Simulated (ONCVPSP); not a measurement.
**An ONCV potential for chromium, from input to tests**

Aim: build the potential from the settings below, then test how well it stands in for the atom: other configurations, scattering, ghost states and the plane-wave cutoff that it needs.

Method: ONCVPSP 4.0.1, PBE, scalar-relativistic.

**1. The design**

Typed settings, in words:

| Property | Result |
| --- | --- |
| element | chromium (Cr, Z = 24) |
| type | optimised norm-conserving Vanderbilt (ONCV) |
| frozen core | [Ne] 3s2 |
| valence charge | 12 |
| reference configuration | 3p6 3d5 4s0.5 4p0.5 |
| partial waves | 4s: rc 2.90 bohr, ncon 4, nbas 7, qcut 2.1 1/bohr, 3 projectors, debl 2.4 Ha; 3p+4p: rc 1.35 bohr, ncon 5, nbas 9, qcut 10 1/bohr, 2 projectors; 3d: rc 2.00 bohr, ncon 5, nbas 9, qcut 6.2 1/bohr, 3 projectors, debl 1.8 Ha |
| local potential | polynomial inside 1.05 bohr (lpopt 5, dvloc0 4 Ha) |
| core correction | Teter function, fcfact 3, rcfact 1.2 |

**2. Generation**

File Cr.dat:

```
# ATOM AND REFERENCE CONFIGURATION
# atsym  z   nc   nv     iexc    psfile
  Cr 24.00    4    4        4      upf
#
#   n    l    f
    1    0    2.00
    2    0    2.00
    2    1    6.00
    3    0    2.00
    3    1    6.00
    3    2    5.00
    4    0    0.50
    4    1    0.50
#
# PSEUDOPOTENTIAL AND OPTIMIZATION
# lmax
    2
#
#   l,   rc,      ep,       ncon, nbas, qcut
    0    2.90    0.00    4    7    2.10
    1    1.35    0.00    5    9   10.00
    2    2.00    0.00    5    9    6.20
#
# LOCAL POTENTIAL
# lloc, lpopt,  rc(5),   dvloc0
    4    5    1.05    4.00
#
# VANDERBILT-KLEINMAN-BYLANDER PROJECTORs
# l, nproj, debl
    0    3    2.40
    1    2    2.70
    2    3    1.80
#
# MODEL CORE CHARGE
# icmod, fcfact, rcfact
    3    3.00    1.20
#
# LOG DERIVATIVE ANALYSIS
# epsh1, epsh2, depsh
   -3.00    5.00    0.02
#
# OUTPUT GRID
# rlmax, drl
    6.00    0.01
#
# TEST CONFIGURATIONS
# ncnf
    4
# nvcnf
#   n    l    f
    4
    3    1    6.00
    3    2    5.00
    4    0    1.00
    4    1    0.00
#
    4
    3    1    6.00
    3    2    5.00
    4    0    0.00
    4    1    0.00
#
    4
    3    1    6.00
    3    2    4.00
    4    0    0.00
    4    1    0.00
#
    4
    3    1    6.00
    3    2    4.00
    4    0    1.00
    4    1    0.00
#
```

On the command line:

```sh
$ oncvpsp.x < Cr.dat > Cr.out
```

The output, Cr.out (without the consistency checks and plot data):

```text
ONCVPSP  (Optimized Norm-Conservinng Vanderbilt PSeudopotential)
scalar-relativistic version 4.0.1

#   n    l    f        energy (Ha)
    1    0    2.00    -2.1614832E+02
    2    0    2.00    -2.4541562E+01
    2    1    6.00    -2.0629870E+01
    3    0    2.00    -2.7457760E+00
    3    1    6.00    -1.6969816E+00
    3    2    5.00    -1.3313068E-01
    4    0    0.50    -1.6576767E-01
    4    1    0.50    -5.0940996E-02

Reference configufation results
  iterations    32
  all-electron total energy (Ha)   -1.05047157D+03

Begin loop to  construct optimized pseudo wave functions
and semi-local pseudopoentials for all angular momenta

   Wellstate for l =  0  n =  7
     eigenvalue =   2.2342
     asymptotic potential =   2.7342
     half-point radius =  5.5047

   Wellstate for l =  0  n =  8
     eigenvalue =   4.6342
     asymptotic potential =   5.1342
     half-point radius =  4.7827

Calculating optimized projector #   1

 for l=   0

    Fraction of norm inside rc  0.409716
    Optimizing pswf for qcut=   2.11 a_B^-1,  ecut=   2.22 Ha
    Residual kinetic energy error=  2.47D-03 Ha

    Energy error per electron        Cutoff
         Ha          eV             Ha
         0.01000     0.27211        1.30
         0.00100     0.02721        4.18
         0.00010     0.00272       12.66
         0.00001     0.00027       15.34

Calculating optimized projector #   2

 for l=   0

    Fraction of norm inside rc  0.169691
    Optimizing pswf for qcut=   2.11 a_B^-1,  ecut=   2.22 Ha
    Residual kinetic energy error=  2.00D-01 Ha

    Energy error per electron        Cutoff
         Ha          eV             Ha
         0.01000     0.27211        8.47
         0.00100     0.02721       18.19
         0.00010     0.00272       21.34
         0.00001     0.00027       25.63

Calculating optimized projector #   3

 for l=   0

    Fraction of norm inside rc  0.145140
    Optimizing pswf for qcut=   2.11 a_B^-1,  ecut=   2.22 Ha
    Residual kinetic energy error=  1.12D+00 Ha

    Energy error per electron        Cutoff
         Ha          eV             Ha
         0.01000     0.27211       10.44
         0.00100     0.02721       18.19
         0.00010     0.00272       28.33
         0.00001     0.00027       36.85

Calculating optimized projector #   1

 for l=   1

    Fraction of norm inside rc  0.847980
    Optimizing pswf for qcut=  10.00 a_B^-1,  ecut=  49.96 Ha
    Residual kinetic energy error=  1.67D-06 Ha

    Energy error per electron        Cutoff
         Ha          eV             Ha
         0.01000     0.27211       20.04
         0.00100     0.02721       25.54
         0.00010     0.00272       30.03
         0.00001     0.00027       35.05

Calculating optimized projector #   2

 for l=   1

    Fraction of norm inside rc  0.012797
    Optimizing pswf for qcut=  10.00 a_B^-1,  ecut=  49.96 Ha
    Residual kinetic energy error=  1.11D-07 Ha

    Energy error per electron        Cutoff
         Ha          eV             Ha
         0.01000     0.27211       10.54
         0.00100     0.02721       17.55
         0.00010     0.00272       23.50
         0.00001     0.00027       28.38

   Wellstate for l =  2  n =  5
     eigenvalue =   1.6669
     asymptotic potential =   2.1669
     half-point radius =  4.0414

   Wellstate for l =  2  n =  6
     eigenvalue =   3.4669
     asymptotic potential =   3.9669
     half-point radius =  3.7853

Calculating optimized projector #   1

 for l=   2

    Fraction of norm inside rc  0.781021
    Optimizing pswf for qcut=   6.19 a_B^-1,  ecut=  19.16 Ha
    Residual kinetic energy error=  3.86D-03 Ha

    Energy error per electron        Cutoff
         Ha          eV             Ha
         0.01000     0.27211       17.37
         0.00100     0.02721       42.84
         0.00010     0.00272       72.60
         0.00001     0.00027       81.46

Calculating optimized projector #   2

 for l=   2

    Fraction of norm inside rc  0.181231
    Optimizing pswf for qcut=   6.19 a_B^-1,  ecut=  19.16 Ha
    Residual kinetic energy error=  1.47D-02 Ha

    Energy error per electron        Cutoff
         Ha          eV             Ha
         0.01000     0.27211       20.21
         0.00100     0.02721       64.98
         0.00010     0.00272       90.61
         0.00001     0.00027       99.54

Calculating optimized projector #   3

 for l=   2

    Fraction of norm inside rc  0.174511
    Optimizing pswf for qcut=   6.19 a_B^-1,  ecut=  19.16 Ha
    Residual kinetic energy error=  5.54D-02 Ha

    Energy error per electron        Cutoff
         Ha          eV             Ha
         0.01000     0.27211       23.09
         0.00100     0.02721       39.83
         0.00010     0.00272      103.60
         0.00001     0.00027      120.10

Construct Vanderbilt / Kleinmman-Bylander projectors

B matrix Hermiticity error, ll=   0
   1   2    5.0561E-05
   1   3   -5.5911E-05
   2   3    1.0514E-04

  Orthonormal projector coefficients  9.1869E+00  4.3860E+00  9.1983E-01

B matrix Hermiticity error, ll=   1
   1   2    6.9190E-05

  Orthonormal projector coefficients  1.1509E+00 -1.0739E+00

B matrix Hermiticity error, ll=   2
   1   2   -1.0694E-04
   1   3    1.3633E-04
   2   3    9.9990E-05

  Orthonormal projector coefficients -2.1404E+01 -4.5320E+00 -2.2525E+00

Model core correction analysis
  based on d2Exc/dn_idn_j

d2excae - all-electron derivatives

   -3.616306D-02   -2.383309D-02   -2.402279D-03   -7.781384D-04
   -2.383337D-02   -2.175932D-02   -1.036420D-02   -4.902590D-03
   -2.401281D-03   -1.036093D-02   -3.413317D-02   -2.585881D-02
   -7.779092D-04   -4.897315D-03   -2.585089D-02   -3.229411D-02

d2excps - pseudofunction derivatives with no core correction

   -4.520756D-02   -2.556062D-02   -2.389190D-03   -1.013123D-03
   -2.556088D-02   -2.609260D-02   -1.074140D-02   -4.852654D-03
   -2.388110D-03   -1.073788D-02   -3.407690D-02   -2.590709D-02
   -1.012933D-03   -4.847334D-03   -2.589923D-02   -3.235352D-02

rms 2nd derivative error    2.585544E-03

rmatch, rhocmatch    0.5183   17.6981

Teter function model core charge with specified parameters

d2excps - pseudofunction derivatives with core correction

   -4.305989D-02   -2.544662D-02   -2.362668D-03   -9.494608D-04
   -2.544690D-02   -2.616576D-02   -1.074248D-02   -4.847227D-03
   -2.361585D-03   -1.073897D-02   -3.407664D-02   -2.590624D-02
   -9.492617D-04   -4.841909D-03   -2.589837D-02   -3.235168D-02

rms 2nd derivative error    2.129481E-03

Pseudoatom total energy  -57.948530

Diagnostic tests using Vanderbilt-Kleinman-Bylander pseudopotentials
  1 or more projectors used as specified by nproj input data

   l    rcore       rmatch      e in        delta e   norm test  slope test

   0   2.9024222   2.9905460  -0.1657677  -0.0000003   1.0000107   1.0000176
   0   2.9024222   2.9905460   2.2342323   0.0000232   1.0001013   1.0001013
   0   2.9024222   2.9905460   4.6342323   0.0000317   1.0001570   1.0001570

   1   1.3577413   1.3989653  -1.6969816  -0.0000005   1.0001228   1.0001397
   1   1.3577413   1.3989653  -0.0509410   0.0000018   1.0000744   1.0000577

   2   2.0030223   2.0638384  -0.1331307  -0.0000005   1.0000662   1.0000698
   2   2.0030223   2.0638384   1.6668693   0.0000214   1.0001226   1.0001226
   2   2.0030223   2.0638384   3.4668693   0.0000066   1.0002532   1.0002532

 Testing for bound ghosts
   n   l    E NL Schr. Eq   E Basis Diag.   E Cutoff

   1   0       -0.165768       -0.164057     30.97

   2   1       -1.696982       -1.696890    214.70
   3   1       -0.050939        0.277556    214.70

   3   2       -0.133131       -0.131197    138.17

 Testing for highly-localized positive-energy ghosts
       l    <radius>/rc     E Basis Diag.   E Cutoff

       0        0.184974        3.222989     30.97  WARNING - GHOST(+)

Test configuration 0

   n   l     f        eae           eps        diff
   1   0  2.0000 -216.14831709
   2   0  2.0000  -24.54156236
   2   1  6.0000  -20.62986970
   3   0  2.0000   -2.74577603
   3   1  6.0000   -1.69698163   -1.69698217   -5.36D-07
   3   2  5.0000   -0.13313068   -0.13313116   -4.74D-07
   4   0  0.5000   -0.16576767   -0.16576797   -2.99D-07
   4   1  0.5000   -0.05094100   -0.05093920    1.79D-06

    Total energies and differences
      AE_ref= -1.05047157D+03  AE_tst= -1.05047157D+03  dif=  0.00D+00
      PS_ref= -5.79485304D+01  PS_tst= -5.79485304D+01  dif= -1.98D-12
      PSP excitation error=  1.98D-12

Test configuration 1

   n   l     f        eae           eps        diff
   1   0  2.0000 -216.12151506
   2   0  2.0000  -24.51717551
   2   1  6.0000  -20.60530078
   3   0  2.0000   -2.71913842
   3   1  6.0000   -1.67000899   -1.67087240   -8.63D-04
   3   2  5.0000   -0.10706025   -0.10690263    1.58D-04
   4   0  1.0000   -0.14726729   -0.14733230   -6.50D-05

    Total energies and differences
      AE_ref= -1.05047157D+03  AE_tst= -1.05052795D+03  dif= -5.64D-02
      PS_ref= -5.79485304D+01  PS_tst= -5.80048937D+01  dif= -5.64D-02
      PSP excitation error= -1.37D-05

Test configuration 2

   n   l     f        eae           eps        diff
   1   0  2.0000 -216.38041077
   2   0  2.0000  -24.76630002
   2   1  6.0000  -20.85527375
   3   0  2.0000   -2.97610283
   3   1  6.0000   -1.92842173   -1.92748930    9.32D-04
   3   2  5.0000   -0.36288425   -0.36342896   -5.45D-04

    Total energies and differences
      AE_ref= -1.05047157D+03  AE_tst= -1.05027432D+03  dif=  1.97D-01
      PS_ref= -5.79485304D+01  PS_tst= -5.77514673D+01  dif=  1.97D-01
      PSP excitation error=  1.91D-04

Test configuration 3

psatom: WARNING lschvkbb convergence error n,l,iter=   3   1   5
ea(ii),et,emin,emax -6.018433E-02 -6.620276E-02 -6.620276E-02 -6.620276E-02
run_config: WARNING for fully non-local PS atom, stg. 1
 WARNING no output for configuration 4

Test configuration 4

   n   l     f        eae           eps        diff
   1   0  2.0000 -216.55787956
   2   0  2.0000  -24.96857899
   2   1  6.0000  -21.05523189
   3   0  2.0000   -3.15599180
   3   1  6.0000   -2.10189860   -2.10052067    1.38D-03
   3   2  4.0000   -0.50732838   -0.50199756    5.33D-03
   4   0  1.0000   -0.41911749   -0.41978373   -6.66D-04

    Total energies and differences
      AE_ref= -1.05047157D+03  AE_tst= -1.05023440D+03  dif=  2.37D-01
      PS_ref= -5.79485304D+01  PS_tst= -5.77133006D+01  dif=  2.35D-01
      PSP excitation error=  1.94D-03
```

It took 4.6 s on 1 thread, shared host.

All-electron and pseudo partial waves u(r) = r·R(r), from the program's wave files:

| r (bohr) | 4s AE | 4s PS | 3p AE | 3p PS |
| --- | --- | --- | --- | --- |
| 0.145 | 0.1193 | 0.0193 | -0.5621 | 0.0979 |
| 0.290 | 0.0827 | 0.0406 | -0.1811 | 0.3509 |
| 0.435 | -0.1122 | 0.0654 | 0.4621 | 0.6603 |
| 0.580 | -0.2327 | 0.0939 | 0.8956 | 0.9188 |
| 0.725 | -0.2457 | 0.1254 | 1.0762 | 1.0582 |
| 0.870 | -0.1832 | 0.1588 | 1.0806 | 1.0700 |
| 1.015 | -0.0818 | 0.1935 | 0.9899 | 0.9879 |
| 1.160 | 0.0321 | 0.2293 | 0.8600 | 0.8599 |
| 1.305 | 0.1434 | 0.2672 | 0.7228 | 0.7227 |
| 1.450 | 0.2441 | 0.3081 | 0.5944 | 0.5943 |
| 1.595 | 0.3310 | 0.3524 | 0.4815 | 0.4815 |
| 1.740 | 0.4033 | 0.3994 | 0.3859 | 0.3859 |
| 1.885 | 0.4614 | 0.4466 | 0.3069 | 0.3069 |
| 2.030 | 0.5066 | 0.4909 | 0.2427 | 0.2427 |
| 2.175 | 0.5403 | 0.5287 | 0.1910 | 0.1910 |
| 2.320 | 0.5639 | 0.5575 | 0.1499 | 0.1498 |
| 2.465 | 0.5790 | 0.5765 | 0.1172 | 0.1172 |
| 2.610 | 0.5867 | 0.5861 | 0.0915 | 0.0915 |
| 2.755 | 0.5882 | 0.5881 | 0.0713 | 0.0713 |
| 2.900 | 0.5845 | 0.5845 | 0.0555 | 0.0554 |
| 3.045 | 0.5766 | 0.5766 | 0.0431 | 0.0431 |
| 3.190 | 0.5652 | 0.5652 | 0.0334 | 0.0334 |
| 3.335 | 0.5511 | 0.5511 | 0.0259 | 0.0259 |
| 3.480 | 0.5347 | 0.5347 | 0.0201 | 0.0201 |
| 3.625 | 0.5167 | 0.5167 | 0.0155 | 0.0155 |
| 3.770 | 0.4975 | 0.4975 | 0.0120 | 0.0120 |

Densities times 4π (e/bohr³); a dash where the program caps the true core:

| r (bohr) | pseudo valence | true core | model core |
| --- | --- | --- | --- |
| 0.145 | 2.771 | – | 44.67 |
| 0.435 | 15.17 | 44.2 | 10.39 |
| 0.725 | 17.01 | 5.852 | 0.2921 |
| 1.015 | 9.935 | 1.983 | 0.00106 |
| 1.305 | 3.924 | 0.5221 | 3.194e-05 |
| 1.595 | 1.337 | 0.1232 | 1.652e-06 |
| 1.885 | 0.5697 | 0.02793 | 0 |
| 2.175 | 0.2903 | 0.006272 | 0 |
| 2.465 | 0.1677 | 0.001408 | 0 |
| 2.755 | 0.1054 | 0.0003177 | 0 |
| 3.045 | 0.06999 | 7.199e-05 | 0 |
| 3.335 | 0.04814 | 1.644e-05 | 0 |
| 3.625 | 0.0339 | 3.735e-06 | 0 |

**3. Transferability, from the output's test configurations**

1 test gave no usable energy difference (3p6 3d4 4s0 4p0).

Energies count from the reference configuration 3p6 3d5 4s0.5 4p0.5; the error is all-electron less pseudo.

| valence configuration | charge | ΔE all-electron (eV) | error AE − PS (meV) |
| --- | --- | --- | --- |
| 3p6 3d5 4s1 4p0 | 0 | -1.534 | -0.4 |
| 3p6 3d5 4s0 4p0 | +1 | 5.368 | +5.2 |
| 3p6 3d4 4s1 4p0 | +1 | 6.454 | +53 |

**4. Logarithmic derivatives**

Taken from the files of the generation run. The phase is arctan(r·R′/R) of the radial function R, unwrapped, with energies in Ha. A pole is an energy at which the radial function vanishes at the test radius. The pseudo phase is shifted by a multiple of π to meet the all-electron one at the reference energy. Levels narrower than the energy grid can be missing from the poles. n/a: a narrow level or a reset projector energy made the automatic matching unsafe. The last column is the largest difference on the grid between −0.5 and +0.5 Ha.

```tsv
channel	radius (bohr)	reference (Ha)	poles AE	poles PS	window around the reference with phases within 0.05 rad (Ha)	largest difference near zero (rad)
s	2.94	-0.17	0.55, 3.74	0.55, 3.74	n/a	n/a
p	1.37	-0.05	-0.68	-0.68	the whole range	0.000
d	2.03	-0.13	0.16, 4.08	0.16, 4.08	the whole range	0.000
```

Phases (rad) along the scan:

| E (Ha) | s AE | s PS | d AE | d PS |
| --- | --- | --- | --- | --- |
| -2.98 | 1.395 | -1.744 | 1.322 | 1.321 |
| -2.54 | -1.762 | -1.764 | 1.295 | 1.295 |
| -2.10 | -1.792 | -1.793 | 1.259 | 1.259 |
| -1.66 | -1.836 | -1.837 | 1.205 | 1.205 |
| -1.22 | -1.918 | -1.918 | 1.109 | 1.109 |
| -0.78 | -2.131 | -2.132 | 0.874 | 0.874 |
| -0.34 | -3.307 | -3.308 | -0.309 | -0.309 |
| 0.10 | -4.471 | -4.471 | -1.511 | -1.511 |
| 0.54 | -4.708 | -4.708 | -1.836 | -1.836 |
| 0.98 | -4.855 | -4.855 | -2.192 | -2.192 |
| 1.42 | -5.122 | -5.123 | -3.071 | -3.071 |
| 1.86 | -6.714 | -6.715 | -4.030 | -4.030 |
| 2.30 | -7.565 | -7.565 | -4.371 | -4.371 |
| 2.74 | -7.724 | -7.724 | -4.518 | -4.518 |
| 3.18 | -7.795 | -7.798 | -4.603 | -4.603 |
| 3.62 | -7.843 | -7.843 | -4.662 | -4.662 |
| 4.06 | -7.884 | -7.884 | -4.710 | -4.710 |
| 4.50 | -7.931 | -7.931 | -4.755 | -4.756 |
| 4.94 | -8.005 | -8.005 | -4.804 | -4.805 |

**5. Plane-wave cutoff and ghosts**

Read off the output, the cutoffs (Ha) at which the residual kinetic energy of the hardest occupied pseudo-wave falls to 1 and 0.1 mHa per electron: 43 Ha and 73 Ha.

The program's own ghost test: no bound ghost flagged; GHOST(+) flagged for s at 87.7 eV.

Cutoff (Ha) at which the first wave of each channel reaches a given error (Ha per electron):

| error | s | p | d |
| --- | --- | --- | --- |
| 1.0e-02 | 1.3 | 20.0 | 17.4 |
| 3.2e-03 | 2.1 | 22.9 | 20.3 |
| 1.0e-03 | 4.2 | 25.5 | 42.8 |
| 3.2e-04 | 10.3 | 28.0 | 66.5 |
| 1.0e-04 | 12.7 | 30.0 | 72.6 |
| 3.2e-05 | 13.9 | 32.4 | 76.9 |
| 1.0e-05 | 15.3 | 35.0 | 81.5 |

**6. Summary of results**

| quantity | value |
| --- | --- |
| cutoffs for 1 and 0.1 mHa per electron, occupied waves | 43 Ha and 73 Ha |
| bound ghosts | none found |
| GHOST(+) flags | s at 88 eV |
| largest test error (AE − PS) | +53 meV, for 3p6 3d4 4s1 4p0 (1 test unsolved) |
| largest phase difference near zero energy, channels read | 0.000 rad |
| rms error of d²Exc/dn², without and with the model core | 2.59 and 2.13 mHa |

In words: By total energies transferability is fair where solved: the largest error is 53 meV on 6.5 eV, for 3p6 3d4 4s1 4p0. Of the tests 1 gave no usable energy difference, which is a warning in itself. The potential is hard: the looser tolerance needs 43 Ha. At the looser tolerance the 3d wave is the slowest; 3p needs 26 Ha. It is free of bound ghosts as far as tested. Near zero energy the phases of the channels with partial waves that could be evaluated agree within 0.001 rad. The program also flags highly localised states, GHOST(+) (s). These are tests on the free atom; a crystal test is still owed.
